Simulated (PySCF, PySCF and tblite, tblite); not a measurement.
# C6H7NOS: a path driven as rotation about a bond, and NMR exchange, part 2 of 2

PySCF and tblite. Atoms count from 0.

## 10. Shieldings, start: B3LYP/pcSseg-1

What the job is given:

```
{"job": {"kind": "nmr", "xc": "B3LYP", "basis": "pcSseg-1", "pop": false}, "charge": 0, "multiplicity": 1}
O      3.317562     1.086186     0.477232
C      2.348868     0.363569    -0.106134
C      1.004426     0.466241     0.109194
C      0.307726    -0.469432    -0.695660
C     -1.147425    -0.651655    -0.733724
C     -2.062976     0.534168    -0.572121
C     -1.964593    -0.476005     0.520043
N      1.054035    -1.225898    -1.463651
S      2.641932    -0.879914    -1.285028
H      4.186940     0.822975     0.154472
H      0.559404     1.161706     0.793548
H     -1.447851    -1.428167    -1.425038
H     -1.611317     1.502508    -0.421222
H     -2.958157     0.560506    -1.174096
H     -1.444735    -0.206461     1.426451
H     -2.791438    -1.151382     0.676938
```

Standard output:

```text
coarse grid: 14632 points
cycle   1  E = -760.7366986592  dE =  1.812e+00  |g| = 7.277e-01  |ddm| = 4.055e+00
cycle   2  E = -760.5932131913  dE =  1.435e-01  |g| = 1.110e+00  |ddm| = 1.619e+00
cycle   3  E = -760.8389802523  dE = -2.458e-01  |g| = 1.674e-01  |ddm| = 1.067e+00
cycle   4  E = -760.8439333228  dE = -4.953e-03  |g| = 8.709e-02  |ddm| = 2.192e-01
cycle   5  E = -760.8456189490  dE = -1.686e-03  |g| = 2.485e-02  |ddm| = 1.160e-01
cycle   6  E = -760.8457500763  dE = -1.311e-04  |g| = 7.622e-03  |ddm| = 2.853e-02
cycle   7  E = -760.8457612120  dE = -1.114e-05  |g| = 2.765e-03  |ddm| = 8.096e-03
cycle   8  E = -760.8457629380  dE = -1.726e-06  |g| = 7.160e-04  |ddm| = 3.325e-03
final grid: 138800 points
cycle   9  E = -760.9249729030  dE = -4.498e-05  |g| = 6.396e-03  |ddm| = 3.045e-02
cycle  10  E = -760.9249615820  dE =  1.132e-05  |g| = 9.186e-03  |ddm| = 1.427e-02
cycle  11  E = -760.9249825911  dE = -2.101e-05  |g| = 1.534e-03  |ddm| = 1.019e-02
cycle  12  E = -760.9249831654  dE = -5.744e-07  |g| = 3.073e-04  |ddm| = 1.804e-03
cycle  13  E = -760.9249831846  dE = -1.914e-08  |g| = 1.178e-04  |ddm| = 3.445e-04
cycle  14  E = -760.9249831873  dE = -2.761e-09  |g| = 3.307e-05  |ddm| = 1.225e-04
cycle  15  E = -760.9249831875  dE = -2.001e-10  |g| = 1.288e-05  |ddm| = 4.159e-05
converged SCF energy = -760.9249831875

GIAO shielding tensors (ppm)
atom      isotropic    diamagn.    paramagn.     s11        s22        s33       span
  0 O      205.018     382.572    -177.555    126.822    218.525    269.706    142.885
  1 C      -13.879     260.001    -273.879    -91.030    -20.408     69.802    160.833
  2 C       81.483     253.808    -172.325     17.851     74.588    152.011    134.160
  3 C        3.274     250.408    -247.134    -64.726    -20.256     94.804    159.530
  4 C      162.430     247.245     -84.815    123.994    143.361    219.937     95.943
  5 C      169.649     252.733     -83.084    135.704    168.952    204.291     68.587
  6 C      169.647     251.684     -82.037    135.690    168.941    204.309     68.619
  7 N      -23.094     325.093    -348.187   -226.286    -16.321    173.326    399.612
  8 S      145.035    1057.509    -912.474    -18.979    178.339    275.746    294.725
  9 H       26.959      28.826      -1.867     19.035     26.569     35.273     16.237
 10 H       26.074      34.002      -7.928     22.302     24.838     31.081      8.779
 11 H       29.617      30.693      -1.076     22.393     28.646     37.812     15.419
 12 H       31.204      32.147      -0.942     25.211     29.845     38.557     13.346
 13 H       30.847      29.704       1.143     25.046     26.756     40.738     15.692
 14 H       31.205      32.234      -1.029     25.208     29.847     38.560     13.352
 15 H       30.846      29.776       1.070     25.044     26.757     40.735     15.691
```

Run time: 27 s. Hardware: 1 thread of Arm Neoverse V1, shared host; peak memory 0.89 GiB.

Key values: HOMO -6.55 eV, LUMO -0.54 eV; dipole 1.68 D.

## 11. Single-point energy, saddle of leg 1: B3LYP/pcSseg-1

What the job is given:

```
{"job": {"kind": "sp", "xc": "B3LYP", "basis": "pcSseg-1", "pop": false}, "charge": 0, "multiplicity": 1}
O      3.523110     0.500053     0.953859
C      2.428154     0.247304     0.221551
C      1.194065    -0.117430     0.681405
C      0.301355    -0.292653    -0.402819
C     -1.114892    -0.699848    -0.261332
C     -2.205173     0.215756    -0.735709
C     -1.992015     0.002373     0.731092
N      0.802242    -0.083016    -1.594170
S      2.377781     0.340802    -1.514065
H      4.269801     0.736307     0.391683
H      0.944499    -0.254448     1.715350
H     -1.268458    -1.763811    -0.403823
H     -1.911235     1.162465    -1.161338
H     -3.072737    -0.222695    -1.203768
H     -1.561860     0.811246     1.302265
H     -2.714636    -0.582404     1.279819
```

Standard output:

```text
coarse grid: 14632 points
cycle   1  E = -760.7313469826  dE =  1.809e+00  |g| = 7.336e-01  |ddm| = 4.034e+00
cycle   2  E = -760.5800879580  dE =  1.513e-01  |g| = 1.128e+00  |ddm| = 1.587e+00
cycle   3  E = -760.8349690194  dE = -2.549e-01  |g| = 1.807e-01  |ddm| = 1.051e+00
cycle   4  E = -760.8409544750  dE = -5.985e-03  |g| = 8.878e-02  |ddm| = 2.273e-01
cycle   5  E = -760.8427013875  dE = -1.747e-03  |g| = 2.563e-02  |ddm| = 1.120e-01
cycle   6  E = -760.8428400897  dE = -1.387e-04  |g| = 7.514e-03  |ddm| = 2.787e-02
cycle   7  E = -760.8428508995  dE = -1.081e-05  |g| = 2.837e-03  |ddm| = 8.465e-03
cycle   8  E = -760.8428527413  dE = -1.842e-06  |g| = 7.463e-04  |ddm| = 3.508e-03
final grid: 138800 points
cycle   9  E = -760.9219092920  dE = -4.434e-05  |g| = 6.270e-03  |ddm| = 3.038e-02
cycle  10  E = -760.9218987061  dE =  1.059e-05  |g| = 9.004e-03  |ddm| = 1.401e-02
cycle  11  E = -760.9219185591  dE = -1.985e-05  |g| = 1.518e-03  |ddm| = 9.784e-03
cycle  12  E = -760.9219191029  dE = -5.438e-07  |g| = 3.041e-04  |ddm| = 1.688e-03
cycle  13  E = -760.9219191202  dE = -1.728e-08  |g| = 1.529e-04  |ddm| = 4.398e-04
cycle  14  E = -760.9219191250  dE = -4.774e-09  |g| = 6.978e-05  |ddm| = 2.021e-04
cycle  15  E = -760.9219191261  dE = -1.068e-09  |g| = 1.764e-05  |ddm| = 7.154e-05
cycle  16  E = -760.9219191261  dE = -6.253e-11  |g| = 5.237e-06  |ddm| = 1.914e-05
converged SCF energy = -760.9219191261
```

It took 15 s on 1 thread of Arm Neoverse V1, shared host; peak memory 0.68 GiB.

Key values: HOMO -6.66 eV, LUMO -0.64 eV; dipole 1.73 D.

## 12. Shieldings, end: B3LYP/pcSseg-1

What the job is given:

```
{"job": {"kind": "nmr", "xc": "B3LYP", "basis": "pcSseg-1", "pop": false}, "charge": 0, "multiplicity": 1}
O      3.798656    -0.179447     0.236119
C      2.522134     0.116277    -0.052337
C      1.415243    -0.623760     0.251525
C      0.246805     0.023395    -0.221730
C     -1.109371    -0.512403    -0.055268
C     -2.133979    -0.273360    -1.136039
C     -2.256512     0.442131     0.163254
N      0.439713     1.165432    -0.837245
S      2.026281     1.551594    -0.897928
H      4.394567     0.506108    -0.086801
H      1.436225    -1.560127     0.774096
H     -1.139685    -1.461305     0.464675
H     -1.808517     0.295517    -1.992578
H     -2.824521    -1.071887    -1.360930
H     -2.013141     1.492606     0.181453
H     -3.033344     0.147140     0.852084
```

Standard output:

```text
coarse grid: 14632 points
cycle   1  E = -760.7376639569  dE =  1.812e+00  |g| = 7.321e-01  |ddm| = 4.037e+00
cycle   2  E = -760.5856978768  dE =  1.520e-01  |g| = 1.129e+00  |ddm| = 1.639e+00
cycle   3  E = -760.8407794919  dE = -2.551e-01  |g| = 1.777e-01  |ddm| = 1.097e+00
cycle   4  E = -760.8465148124  dE = -5.735e-03  |g| = 8.790e-02  |ddm| = 2.291e-01
cycle   5  E = -760.8482196586  dE = -1.705e-03  |g| = 2.562e-02  |ddm| = 1.119e-01
cycle   6  E = -760.8483599888  dE = -1.403e-04  |g| = 6.905e-03  |ddm| = 2.794e-02
cycle   7  E = -760.8483689910  dE = -9.002e-06  |g| = 2.805e-03  |ddm| = 7.697e-03
final grid: 138800 points
cycle   8  E = -760.9266705910  dE = -4.312e-05  |g| = 6.688e-03  |ddm| = 3.669e-02
cycle   9  E = -760.9266541218  dE =  1.647e-05  |g| = 1.092e-02  |ddm| = 1.430e-02
cycle  10  E = -760.9266803554  dE = -2.623e-05  |g| = 1.690e-03  |ddm| = 9.877e-03
cycle  11  E = -760.9266810162  dE = -6.608e-07  |g| = 4.600e-04  |ddm| = 2.022e-03
cycle  12  E = -760.9266810574  dE = -4.116e-08  |g| = 2.189e-04  |ddm| = 6.472e-04
cycle  13  E = -760.9266810690  dE = -1.159e-08  |g| = 5.947e-05  |ddm| = 2.605e-04
cycle  14  E = -760.9266810698  dE = -8.356e-10  |g| = 1.443e-05  |ddm| = 7.645e-05
converged SCF energy = -760.9266810698

GIAO shielding tensors (ppm)
atom      isotropic    diamagn.    paramagn.     s11        s22        s33       span
  0 O      206.057     380.720    -174.663    128.306    219.364    270.502    142.196
  1 C      -13.326     263.645    -276.970    -91.332    -19.767     71.122    162.454
  2 C       73.667     252.741    -179.074     11.653     72.203    137.144    125.490
  3 C        3.920     251.519    -247.598    -62.307    -28.989    103.057    165.364
  4 C      164.858     244.811     -79.954    127.724    149.351    217.499     89.775
  5 C      167.875     252.246     -84.371    134.659    167.907    201.059     66.401
  6 C      167.786     251.110     -83.324    134.452    167.905    201.001     66.549
  7 N       -9.930     327.161    -337.091   -229.395      8.150    191.455    420.850
  8 S      140.510    1058.149    -917.639    -30.398    177.058    274.871    305.269
  9 H       26.965      29.310      -2.345     19.076     26.722     35.096     16.021
 10 H       25.347      33.168      -7.821     22.582     25.249     28.210      5.628
 11 H       30.073      32.309      -2.236     22.315     29.446     38.458     16.143
 12 H       30.623      31.349      -0.726     24.670     29.243     37.957     13.287
 13 H       30.964      29.770       1.193     25.275     26.758     40.858     15.583
 14 H       30.639      31.372      -0.733     24.695     29.262     37.959     13.264
 15 H       30.963      29.853       1.110     25.280     26.753     40.856     15.576
```

It took 26 s on 1 thread of Arm Neoverse V1, shared host; peak memory 0.93 GiB.

Key values: HOMO -6.51 eV, LUMO -0.61 eV; dipole 1.56 D.

## 13. Second level: B3LYP/pcSseg-1 + D3(BJ)

What the job is given:

```
{"job": {"smiles": "Oc1cc(C2CC2)ns1", "charge": 0, "mult": 1, "motion": "rotation", "what": "aryl alkyl", "atoms": [3, 4], "drives": [{"terms": [["t", [2, 3, 4, 5], 0.16666666666666666], ["t", [2, 3, 4, 6], 0.16666666666666666], ["t", [2, 3, 4, 11], 0.16666666666666666], ["t", [7, 3, 4, 5], 0.16666666666666666], ["t", [7, 3, 4, 6], 0.16666666666666666], ["t", [7, 3, 4, 11], 0.16666666666666666]], "by": 180, "n": 12}], "study": "path", "level": {"kind": "nmr", "xc": "B3LYP", "basis": "pcSseg-1", "wide": true}, "fields": [250, 400, 900], "first": 3, "seed": 410, "kind": "pathvar"}, "charge": 0, "multiplicity": 1}
O      3.317562     1.086186     0.477232
C      2.348868     0.363569    -0.106134
C      1.004426     0.466241     0.109194
C      0.307726    -0.469432    -0.695660
C     -1.147425    -0.651655    -0.733724
C     -2.062976     0.534168    -0.572121
C     -1.964593    -0.476005     0.520043
N      1.054035    -1.225898    -1.463651
S      2.641932    -0.879914    -1.285028
H      4.186940     0.822975     0.154472
H      0.559404     1.161706     0.793548
H     -1.447851    -1.428167    -1.425038
H     -1.611317     1.502508    -0.421222
H     -2.958157     0.560506    -1.174096
H     -1.444735    -0.206461     1.426451
H     -2.791438    -1.151382     0.676938
```

Standard output:

```text
stationary points (kcal/mol above the start)
  n  kind          group   xTB      DFT    lowest mode
  0  minimum      Cs       0.00     0.00      69.9
  1  saddle       C1       2.76     2.08     -41.2
  2  minimum      Cs       0.00    -0.93      41.5

GFN2-xTB energies: T/K, barrier G, reaction G (kcal/mol), k forward, k back (1/s)
 150.00     2.68    -0.13   7.71e+08   4.95e+08
 200.00     2.77    -0.15   7.78e+09   5.38e+09
 250.00     2.88    -0.16   3.18e+10    2.3e+10
 298.15     2.99    -0.17      8e+10   5.97e+10
 350.00     3.12    -0.19   1.64e+11   1.26e+11
 400.00     3.26    -0.20   2.77e+11   2.16e+11
 500.00     3.55    -0.22   5.84e+11    4.7e+11

BP86/pcSseg-1 + D3(BJ) energies: T/K, barrier G, reaction G (kcal/mol), k forward, k back (1/s)
 150.00     1.91    -1.04   1.03e+10    3.1e+08
 200.00     2.00    -1.06   5.43e+10   3.79e+09
 250.00     2.10    -1.07   1.51e+11   1.74e+10
 298.15     2.22    -1.09   2.95e+11   4.72e+10
 350.00     2.35    -1.10   4.98e+11   1.03e+11
 400.00     2.48    -1.11   7.32e+11   1.81e+11
 500.00     2.78    -1.13   1.27e+12   4.08e+11

B3LYP/pcSseg-1 + D3(BJ) energies: T/K, barrier G, reaction G (kcal/mol), k forward, k back (1/s)
 150.00     2.00    -1.07   7.62e+09   2.13e+08
 200.00     2.09    -1.08   4.33e+10   2.85e+09
 250.00     2.19    -1.10   1.26e+11   1.38e+10
 298.15     2.31    -1.11   2.53e+11    3.9e+10
 350.00     2.44    -1.12   4.38e+11   8.74e+10
 400.00     2.57    -1.13   6.54e+11   1.57e+11
 500.00     2.87    -1.15   1.16e+12   3.64e+11
```

Wall time 3.5 min (1 thread of Arm Neoverse V1, shared host); peak memory 0.93 GiB. This counts the runs that the step sums up.

Barriers by level (kcal/mol; entropies in cal/(mol K)). Zero-point and thermal terms come from xTB in every row. ΔG‡ leaves symmetry out; the rate counts equivalent paths (a factor of 2); effective ΔG‡, where given, is the barrier that would give that rate by Eyring's equation alone:

```
                  level   ΔE‡  with zero-point   ΔH‡   ΔS‡  ΔG‡ (298 K)  ΔE of reaction  k at 298 K (1/s)  effective ΔG‡
               GFN2-xTB  2.76             2.53  2.06  -3.1         2.99            0.00             8e+10           2.58
 BP86/pcSseg-1 + D3(BJ)  1.99             1.75  1.29  -3.1         2.22           -0.91             3e+11           1.81
B3LYP/pcSseg-1 + D3(BJ)  2.08             1.84  1.38  -3.1         2.31           -0.93           2.5e+11           1.90
```

## 14. Outcome

This closing draws on all 2 parts.

| quantity | value |
| --- | --- |
| barrier (BP86/pcSseg-1 + D3(BJ)) | ΔE‡ 2.0, ΔG‡(298 K) 2.2 kcal/mol |
| barrier (GFN2-xTB) | ΔE‡ 2.8 kcal/mol |
| rate at 298 K | 3e+11 s⁻¹ |
| end of the path | -0.9 kcal/mol from the start (xTB finds it level with the start) |

The barrier is 2.0 kcal/mol at the DFT level (xTB: 2.8); with thermal terms and the count of paths the DFT value gives a rate of 3e+11 s⁻¹ at 298 K. An error of 1.4 kcal/mol changes that rate tenfold.
